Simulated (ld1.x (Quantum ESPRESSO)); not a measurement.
# A PAW potential for Yb, from input to tests

Do these settings give a usable potential? It is generated, then checked for transferability, scattering, ghosts and hardness.

Program: ld1.x (Quantum ESPRESSO) 7.5. Reference atom: PBE, scalar-relativistic, spherical and spin-unpolarised. All values are calculated.

### 1 The design

The settings as typed:

| Item | Value |
| --- | --- |
| element | ytterbium (Yb, Z = 70) |
| type | PAW |
| frozen core | [Kr] |
| valence charge | 34 |
| reference configuration | 4d10 4f14 5s2 5p6 5d0 6s2 6p0 |
| partial waves | 5s (bound): rcut 1.85, rcutus 2.35 bohr; 6s (bound): rcut 1.85, rcutus 2.35 bohr; 5p (bound): rcut 1.95, rcutus 2.35 bohr; 6p (bound, empty): rcut 1.95, rcutus 2.35 bohr; 4d (bound): rcut 0.75, rcutus 0.85 bohr; 5d (bound, empty): rcut 0.75, rcutus 0.85 bohr; 4f (bound): rcut 0.85, rcutus 1.10 bohr; 4f channel at 0.55 Ry: rcut 0.85, rcutus 1.10 bohr |
| local potential | all-electron potential smoothed inside 0.70 bohr (lloc = -1) |
| core correction | Bessel-smoothed model core, default radius (core density twice the valence density) |
| augmentation charge | PSQ, inside the norm-conserving radii |

The outer shells as boxes (Hund's rule for the drawing; the calculation is spin-unpolarised):

```
[Kr] core
4d [↑↓][↑↓][↑↓][↑↓][↑↓]
4f [↑↓][↑↓][↑↓][↑↓][↑↓][↑↓][↑↓]
5s [↑↓]
5p [↑↓][↑↓][↑↓]
5d [  ][  ][  ][  ][  ]
6s [↑↓]
6p [  ][  ][  ]
```

### 2 The generation run

Contents of Yb.in:

```
 &input
   title='Yb', zed=70., rel=1, dft='PBE', iswitch=3,
   config='[Xe] 4f14 5d0 6s2 6p0',
   nld=4, rlderiv=2.55, eminld=-15.0, emaxld=5.0, deld=0.04
 /
 &inputp
   pseudotype=3, lpaw=.true., tm=.true., lloc=-1, rcloc=0.70,
   nlcc=.true., new_core_ps=.true.,
   which_augfun='PSQ', rmatch_augfun_nc=.true.,
   file_pseudopw='Yb.UPF', file_wfcaegen='ae.wfc', file_wfcncgen='nc.wfc', file_beta='beta', file_chi='chi', file_wfcusgen='us.wfc'
 /
8
5S  1  0   2.00   0.00  1.85  2.35  0.0
6S  2  0   2.00   0.00  1.85  2.35  0.0
5P  2  1   6.00   0.00  1.95  2.35  0.0
6P  3  1   0.00   0.00  1.95  2.35  0.0
4D  3  2  10.00   0.00  0.75  0.85  0.0
5D  4  2   0.00   0.00  0.75  0.85  0.0
4F  4  3  14.00   0.00  0.85  1.10  0.0
4F  4  3   0.00   0.55  0.85  1.10  0.0
 &test
   configts(1)='4d10 4f14 5s2 5p6 5d0 6s2 6p0'
 /
```

The run is started by

```
ld1.x < Yb.in > Yb.out
```

Output in Yb.out (without the banner and most projector matrices):

```text
     Program LD1 v.7.5
     --------------------------- All-electron run ----------------------------

     Yb
     scalar relativistic calculation

     atomic number is 70.00
     dft =PBE   lsd =0 sic =0 latt =0  beta=0.20 tr2=1.0E-14
     Exchange-correlation= PBE
                           (   1   4   3   4   0   0   0)
     mesh =1269 r(mesh) =  99.63413 a.u. xmin = -7.00 dx = 0.01250
     1 Ry =  13.60569312 eV, c = 137.03599908

     n l     nl                  e(Ry)          e(Ha)          e(eV)
     1 0     1S 1( 2.00)     -4501.4844     -2250.7422    -61245.8154
     2 0     2S 1( 2.00)      -762.6556      -381.3278    -10376.4579
     2 1     2P 1( 6.00)      -672.0889      -336.0445     -9144.2359
     3 0     3S 1( 2.00)      -171.9014       -85.9507     -2338.8370
     3 1     3P 1( 6.00)      -144.6057       -72.3028     -1967.4603
     4 0     4S 1( 2.00)       -33.8182       -16.9091      -460.1197
     4 1     4P 1( 6.00)       -24.8609       -12.4305      -338.2503
     3 2     3D 1(10.00)      -111.3992       -55.6996     -1515.6638
     5 0     5S 1( 2.00)        -4.0368        -2.0184       -54.9231
     5 1     5P 1( 6.00)        -2.0154        -1.0077       -27.4211
     4 2     4D 1(10.00)       -13.0777        -6.5388      -177.9311
     4 3     4F 1(14.00)        -0.2214        -0.1107        -3.0118
     5 2     5D 1( 0.00)        -0.0489        -0.0245        -0.6658
     6 0     6S 1( 2.00)        -0.2880        -0.1440        -3.9184
     6 1     6P 1( 0.00)        -0.0813        -0.0406        -1.1057

     final scf error:  2.3E-15 reached in  38 iterations

     Etot =  -28119.618122 Ry,  -14059.809061 Ha, -382586.894902 eV

     Ekin =   30648.268580 Ry,   15324.134290 Ha,  416990.937057 eV
     Encl =  -69224.606104 Ry,  -34612.303052 Ha, -941848.747218 eV
     Eh   =   11042.278697 Ry,    5521.139348 Ha,  150237.855324 eV
     Exc  =    -585.559294 Ry,    -292.779647 Ha,   -7966.940066 eV

     normalization and overlap integrals

     s(1S/1S) =  1.000000  <r> =   0.0197  <r2> =    0.0005  r(max) =   0.0123
     s(2S/2S) =  1.000000  <r> =   0.0833  <r2> =    0.0082  r(max) =   0.0708
     s(2P/2P) =  1.000000  <r> =   0.0741  <r2> =    0.0067  r(max) =   0.0572
     s(3S/3S) =  1.000000  <r> =   0.2167  <r2> =    0.0537  r(max) =   0.1997
     s(3P/3P) =  1.000000  <r> =   0.2162  <r2> =    0.0542  r(max) =   0.1972
     s(4S/4S) =  1.000000  <r> =   0.4879  <r2> =    0.2688  r(max) =   0.4557
     s(4P/4P) =  1.000000  <r> =   0.5182  <r2> =    0.3057  r(max) =   0.4790
     s(3D/3D) =  1.000000  <r> =   0.1961  <r2> =    0.0451  r(max) =   0.1595
     s(5S/5S) =  1.000000  <r> =   1.2082  <r2> =    1.6466  r(max) =   1.0661
     s(5P/5P) =  1.000000  <r> =   1.4508  <r2> =    2.4071  r(max) =   1.2386
     s(4D/4D) =  1.000000  <r> =   0.5600  <r2> =    0.3644  r(max) =   0.4912
     s(4F/4F) =  1.000001  <r> =   0.7913  <r2> =    0.8865  r(max) =   0.4851
     s(5D/5D) =  1.000000  <r> =   3.9147  <r2> =   20.6167  r(max) =   2.1202
     s(6S/6S) =  1.000000  <r> =   3.9257  <r2> =   17.6385  r(max) =   3.2838
     s(6P/6P) =  1.000000  <r> =   5.8547  <r2> =   39.8916  r(max) =   4.6600

     ------------------------ End of All-electron run ------------------------

     --------------------- Generating PAW atomic setup --------------------

      Generating local potential from pseudized AE potential:
      Matching radius rcloc =   0.7000

      Local pseudo, rcloc= 0.706 Estimated cut-off energy=    49.81 Ry

      Computing core charge for nlcc:

       r > 0.31 : true rho core
      Core charge pseudized with two Bessel functions
      Integrated core pseudo-charge :  27.31
      Wfc-us  5S rcutus= 2.343  Estimated cut-off energy=    10.46 Ry
      Wfc-us  6S rcutus= 2.343  Estimated cut-off energy=    21.34 Ry
      Wfc-us  5P rcutus= 2.343  Estimated cut-off energy=    15.53 Ry
      Wfc-us  6P rcutus= 2.343  Estimated cut-off energy=    28.75 Ry
      Wfc-us  4D rcutus= 0.841  Estimated cut-off energy=   170.75 Ry
      Wfc-us  5D rcutus= 0.841  Estimated cut-off energy=   292.78 Ry
      Wfc-us  4F rcutus= 1.107  Estimated cut-off energy=   129.21 Ry
      Wfc-us  4F rcutus= 1.107  Estimated cut-off energy=   138.36 Ry

     Required augmentation: PSQ   radius:    2.350000

     Q pseudized with Bessel functions
     Expected ecutrho=     835.6045 due to l1=  2   l2=  3

     Estimated PAW energy =-1774.681340 Ryd

     The PAW screened D coefficients
    11.90216    13.17822     0.00000     0.00000     0.00000     0.00000
     0.00000     0.00000
    13.17822    12.18569     0.00000     0.00000     0.00000     0.00000
     0.00000     0.00000
     0.00000     0.00000     1.83564     1.68727     0.00000     0.00000
     0.00000     0.00000
     0.00000     0.00000     1.68727     0.94576     0.00000     0.00000
     0.00000     0.00000
     0.00000     0.00000     0.00000     0.00000    -4.24202     0.58643
     0.00000     0.00000
     0.00000     0.00000     0.00000     0.00000     0.58643    -0.00509
     0.00000     0.00000
     0.00000     0.00000     0.00000     0.00000     0.00000     0.00000
    -1.97308    -1.00612
     0.00000     0.00000     0.00000     0.00000     0.00000     0.00000
    -1.00612    -0.49974

     The PAW descreened D coefficients (US)
    11.19897     4.04065     0.00000     0.00000     0.00000     0.00000
     0.00000     0.00000
     4.04065     0.05120     0.00000     0.00000     0.00000     0.00000
     0.00000     0.00000
     0.00000     0.00000     3.54562     0.48403     0.00000     0.00000
     0.00000     0.00000
     0.00000     0.00000     0.48403    -1.67477     0.00000     0.00000
     0.00000     0.00000
     0.00000     0.00000     0.00000     0.00000    18.18125     0.27215
     0.00000     0.00000
     0.00000     0.00000     0.00000     0.00000     0.27215    -1.42986
     0.00000     0.00000
     0.00000     0.00000     0.00000     0.00000     0.00000     0.00000
    28.31276    17.06548
     0.00000     0.00000     0.00000     0.00000     0.00000     0.00000
    17.06548    10.26541

     ------------------- End of pseudopotential generation -------------------

     [... the all-electron block is printed once more ...]


     Computing logarithmic derivative in   2.54155
     Computing logarithmic derivative in   2.54155
     Computing the partial wave expansion
     R is outside the sphere for l=    0 j= 0.00
     R is outside the sphere for l=    0 j= 0.00
     R is outside the sphere for l=    1 j= 0.00
     R is outside the sphere for l=    1 j= 0.00
     R is outside the sphere for l=    2 j= 0.00
     R is outside the sphere for l=    2 j= 0.00
     R is outside the sphere for l=    3 j= 0.00
     R is outside the sphere for l=    3 j= 0.00

     ---------------------- Testing the pseudopotential ----------------------

     Yb
     scalar relativistic calculation

     atomic number is 70.00   valence charge is 34.00
     dft = SLA  PW   PBX  PBC   lsd =0 sic =0 latt =0  beta=0.20 tr2=1.0E-14
     mesh =1269 r(mesh) =  99.63413 xmin = -7.00 dx = 0.01250

     n l     nl             e AE (Ry)        e PS (Ry)    De AE-PS (Ry)
     3 2     4D   1(10.00)      -13.07770      -13.07816        0.00046
     4 3     4F   1(14.00)       -0.22136       -0.22175        0.00039
     1 0     5S   1( 2.00)       -4.03678       -4.03708        0.00031
     2 1     5P   1( 6.00)       -2.01541       -2.01569        0.00028
     4 2     5D   1( 0.00)       -0.04894       -0.04901        0.00008
     2 0     6S   1( 2.00)       -0.28800       -0.28810        0.00011
     3 1     6P   1( 0.00)       -0.08127       -0.08134        0.00007

     eps = 7.4E-15  iter = 15

     Etot =  -28119.618122 Ry,  -14059.809061 Ha, -382586.894902 eV
     Etotps = -1774.681727 Ry,    -887.340864 Ha,  -24145.774973 eV

     Ekin =    1788.781826 Ry,     894.390913 Ha,   24337.616586 eV
     Encl =   -4147.752845 Ry,   -2073.876423 Ha,  -56433.052363 eV
     Ehrt =    1169.847881 Ry,     584.923940 Ha,   15916.591267 eV
     Ecxc =    -585.558589 Ry,    -292.779294 Ha,   -7966.930462 eV
     (Ecc =    -202.254445 Ry,    -101.127223 Ha,   -2751.811913 eV)

     ---------------------- End of pseudopotential test ----------------------
```

It took 8.2 s on 1 thread of Intel Xeon Platinum 8488C, shared host. (Generation and the later configuration tests together.)

All-electron and pseudo partial waves u(r) = r·R(r), from the program's wave files:

| r (bohr) | 6p AE | 6p PS | 5d AE | 5d PS |
| --- | --- | --- | --- | --- |
| 0.118 | 0.0444 | 0.0128 | 0.1168 | -0.0255 |
| 0.235 | 0.0120 | 0.0488 | -0.0104 | -0.1459 |
| 0.353 | -0.0845 | 0.1032 | -0.1566 | -0.2802 |
| 0.470 | -0.0817 | 0.1670 | -0.1728 | -0.2812 |
| 0.588 | -0.0165 | 0.2320 | -0.1011 | -0.1499 |
| 0.705 | 0.0583 | 0.2880 | 0.0019 | -0.0040 |
| 0.822 | 0.1176 | 0.3279 | 0.1061 | 0.1061 |
| 0.940 | 0.1544 | 0.3469 | 0.1992 | 0.1992 |
| 1.058 | 0.1691 | 0.3428 | 0.2764 | 0.2764 |
| 1.175 | 0.1660 | 0.3172 | 0.3374 | 0.3374 |
| 1.292 | 0.1494 | 0.2741 | 0.3846 | 0.3846 |
| 1.410 | 0.1233 | 0.2187 | 0.4204 | 0.4204 |
| 1.528 | 0.0908 | 0.1576 | 0.4466 | 0.4466 |
| 1.645 | 0.0549 | 0.0968 | 0.4649 | 0.4649 |
| 1.763 | 0.0169 | 0.0394 | 0.4773 | 0.4773 |
| 1.880 | -0.0213 | -0.0114 | 0.4849 | 0.4849 |
| 1.998 | -0.0594 | -0.0563 | 0.4890 | 0.4890 |
| 2.115 | -0.0961 | -0.0956 | 0.4903 | 0.4903 |
| 2.232 | -0.1312 | -0.1312 | 0.4896 | 0.4896 |
| 2.350 | -0.1648 | -0.1648 | 0.4872 | 0.4872 |
| 2.468 | -0.1965 | -0.1965 | 0.4837 | 0.4837 |
| 2.585 | -0.2258 | -0.2258 | 0.4793 | 0.4793 |
| 2.702 | -0.2531 | -0.2531 | 0.4744 | 0.4744 |
| 2.820 | -0.2786 | -0.2786 | 0.4689 | 0.4689 |
| 2.938 | -0.3021 | -0.3021 | 0.4632 | 0.4632 |
| 3.055 | -0.3235 | -0.3235 | 0.4572 | 0.4572 |

### 3 Testing the new file in other configurations

Contents of Yb.test.in:

```
 &input
   title='Yb', zed=70., rel=1, dft='PBE', iswitch=2,
   config='[Xe] 4f14 5d0 6s2 6p0'
 /
 &test
   file_pseudo='Yb.UPF', nconf=8,
   configts(1)='4d10 4f14 5s2 5p6 5d0 6s2 6p0',
   configts(2)='4d10 4f14 5s2 5p6 5d0 6s1 6p0',
   configts(3)='4d10 4f14 5s2 5p6 5d0 6s0 6p0',
   configts(4)='4d10 4f13 5s2 5p6 5d0 6s0 6p0',
   configts(5)='4d10 4f12 5s2 5p6 5d0 6s0 6p0',
   configts(6)='4d10 4f14 5s2 5p6 5d0 6s0 6p2',
   configts(7)='4d10 4f14 5s2 5p6 5d0 6s1.5 6p0',
   configts(8)='4d10 4f13 5s2 5p6 5d0 6s2 6p0'
 /
```

The run is started by

```
ld1.x < Yb.test.in > Yb.test.out
```

Yb.test.out, the pseudopotential blocks:

```text
     ---------------------- Testing the pseudopotential ----------------------

     Yb
     scalar relativistic calculation

     atomic number is 70.00   valence charge is 34.00
     dft =SLA  PW   PBX  PBC   lsd =0 sic =0 latt =0  beta=0.20 tr2=1.0E-14
     mesh =1269 r(mesh) =  99.63413 xmin = -7.00 dx = 0.01250

     n l     nl             e AE (Ry)        e PS (Ry)    De AE-PS (Ry)
     3 2     4D   1(10.00)      -13.07770      -13.07816        0.00046
     4 3     4F   1(14.00)       -0.22136       -0.22175        0.00039
     1 0     5S   1( 2.00)       -4.03678       -4.03708        0.00031
     2 1     5P   1( 6.00)       -2.01541       -2.01569        0.00028
     4 2     5D   1( 0.00)       -0.04894       -0.04901        0.00008
     2 0     6S   1( 2.00)       -0.28800       -0.28810        0.00011
     3 1     6P   1( 0.00)       -0.08127       -0.08134        0.00007

     eps = 7.4E-15  iter = 15

     Etot =  -28119.618122 Ry,  -14059.809061 Ha, -382586.894903 eV
     Etotps = -1774.681727 Ry,    -887.340864 Ha,  -24145.774973 eV

     Ekin =    1788.781826 Ry,     894.390913 Ha,   24337.616586 eV
     Encl =   -4147.752845 Ry,   -2073.876423 Ha,  -56433.052363 eV
     Ehrt =    1169.847881 Ry,     584.923940 Ha,   15916.591267 eV
     Ecxc =    -585.558589 Ry,    -292.779294 Ha,   -7966.930462 eV
     (Ecc =    -202.254445 Ry,    -101.127223 Ha,   -2751.811913 eV)

     ---------------------- End of pseudopotential test ----------------------

     ---------------------- Testing the pseudopotential ----------------------

     Yb
     [...]
     n l     nl             e AE (Ry)        e PS (Ry)    De AE-PS (Ry)
     3 2     4D   1(10.00)      -13.57108      -13.56905       -0.00203
     4 3     4F   1(14.00)       -0.71593       -0.71460       -0.00133
     1 0     5S   1( 2.00)       -4.53711       -4.53844        0.00133
     2 1     5P   1( 6.00)       -2.51482       -2.51436       -0.00046
     4 2     5D   1( 0.00)       -0.47471       -0.47454       -0.00016
     2 0     6S   1( 1.00)       -0.68165       -0.68205        0.00039
     3 1     6P   1( 0.00)       -0.40642       -0.40540       -0.00103

     eps = 5.6E-15  iter = 26

     Etot =  -28119.138079 Ry,  -14059.569039 Ha, -382580.363580 eV
     Etotps = -1774.201257 Ry,    -887.100628 Ha,  -24139.237838 eV
     dEtot_ae =       0.480043 Ry
     dEtot_ps =       0.480471 Ry,   Delta E=      -0.000427 Ry

     [...]
     ---------------------- End of pseudopotential test ----------------------

     ---------------------- Testing the pseudopotential ----------------------

     Yb
     [...]
     n l     nl             e AE (Ry)        e PS (Ry)    De AE-PS (Ry)
     3 2     4D   1(10.00)      -14.15022      -14.14484       -0.00538  !
     4 3     4F   1(14.00)       -1.29606       -1.29279       -0.00328
     1 0     5S   1( 2.00)       -5.12455       -5.12887        0.00432
     2 1     5P   1( 6.00)       -3.09810       -3.09769       -0.00041
     4 2     5D   1( 0.00)       -0.98342       -0.98361        0.00019
     2 0     6S   1( 0.00)       -1.12126       -1.12302        0.00176
     3 1     6P   1( 0.00)       -0.76823       -0.76341       -0.00481

     eps = 6.0E-15  iter = 20

     Etot =  -28118.238053 Ry,  -14059.119027 Ha, -382568.118111 eV
     Etotps = -1773.299923 Ry,    -886.649962 Ha,  -24126.974574 eV
     dEtot_ae =       1.380069 Ry
     dEtot_ps =       1.381804 Ry,   Delta E=      -0.001735 Ry

     [...]
     ---------------------- End of pseudopotential test ----------------------
```

5 tests gave no usable energy difference (4d10 4f13 5s2 5p6 5d0 6s0 6p0; 4d10 4f12 5s2 5p6 5d0 6s0 6p0; 4d10 4f14 5s2 5p6 5d0 6s0 6p2; 4d10 4f14 5s2 5p6 5d0 6s1.5 6p0; others); the test run stopped with "negative rho".

Energies count from the reference configuration 4d10 4f14 5s2 5p6 5d0 6s2 6p0; the error is all-electron less pseudo. The frozen-core shift comes from a second all-electron run, not shown, with the core orbitals held at their reference shape; it is that run's ΔE less the relaxed one.

| valence configuration | charge | ΔE all-electron (eV) | error AE − PS (meV) | frozen-core shift (meV) |
| --- | --- | --- | --- | --- |
| 4d10 4f14 5s2 5p6 5d0 6s1 6p0 | +1 | 6.531 | -5.8 | +3.8 |
| 4d10 4f14 5s2 5p6 5d0 6s0 6p0 | +2 | 18.777 | -24 | +9.8 |

### 4 Logarithmic derivatives

Taken from the files of the generation run. The phase is arctan(r·u′/u) with u = r·R, unwrapped, with energies in Ry. A pole is an energy at which the radial function vanishes at the test radius. The pseudo phase is shifted by a multiple of π to meet the all-electron one at the reference energy. Levels narrower than the energy grid can be missing from the poles. Left out: s, p, d, where the overlap operator is not positive , so their phases aren't trusted. The last column is the largest difference on the grid between −1 and +1 Ry.

```tsv
channel	radius (bohr)	reference (Ry)	poles AE	poles PS	window around the reference with phases within 0.05 rad (Ry)	largest difference near zero (rad)
f	2.54	-0.22	-0.17, 4.81	-0.17, 4.81	the whole range	0.000
```

Phases (rad) along the scan:

| E (Ry) | f AE | f PS |
| --- | --- | --- |
| -15.00 | 1.472 | 1.472 |
| -14.04 | 1.469 | 1.469 |
| -13.08 | 1.466 | 1.466 |
| -12.12 | 1.462 | 1.462 |
| -11.16 | 1.458 | 1.458 |
| -10.20 | 1.453 | 1.453 |
| -9.24 | 1.448 | 1.448 |
| -8.28 | 1.441 | 1.441 |
| -7.32 | 1.434 | 1.434 |
| -6.36 | 1.425 | 1.425 |
| -5.40 | 1.415 | 1.415 |
| -4.44 | 1.402 | 1.402 |
| -3.48 | 1.385 | 1.385 |
| -2.52 | 1.361 | 1.361 |
| -1.56 | 1.324 | 1.324 |
| -0.60 | 1.232 | 1.231 |
| 0.36 | -1.904 | -1.904 |
| 1.32 | -2.175 | -2.175 |
| 2.28 | -3.422 | -3.424 |
| 3.24 | -4.423 | -4.424 |
| 4.20 | -4.641 | -4.641 |

### 5 Plane-wave convergence, by spherical Bessel functions

A separate test, outside the generator: the pseudo-atom's Hamiltonian at the reference potential is diagonalised in spherical Bessel functions j_l(qr) that vanish at 20 bohr, with q² up to the cutoff.

No cutoffs are read. The overlap operator is not positive in s, p, d (lowest eigenvalue -6.666), so the test is not defined there. The ghost test is not conclusive.

### 6 Results

| quantity | value |
| --- | --- |
| cutoffs | not determined |
| bound ghosts | not determined |
| largest test error (AE − PS) | -24 meV, for 4d10 4f14 5s2 5p6 5d0 6s0 6p0 (5 tests unsolved) |
| largest phase difference near zero energy, channels read | 0.000 rad |
| lowest eigenvalue of the overlap (Bessel basis) | -6.666 (d) |
| density cutoff estimated by the generator | 836 Ry |

**Reading.** The overlap operator is not positive definite in s, p, d, so a plane-wave run would break down once the basis is large enough. By total energies transferability is good where solved: the largest error is 24 meV on 18.8 eV, for 4d10 4f14 5s2 5p6 5d0 6s0 6p0. The test run broke off, so later configurations gave nothing; the verdict rests on few tests. No cutoffs are read. Ghosts could not be judged. Near zero energy the phases of the channels with partial waves that could be evaluated agree within 0.001 rad. All of this concerns the isolated atom, not yet a solid.
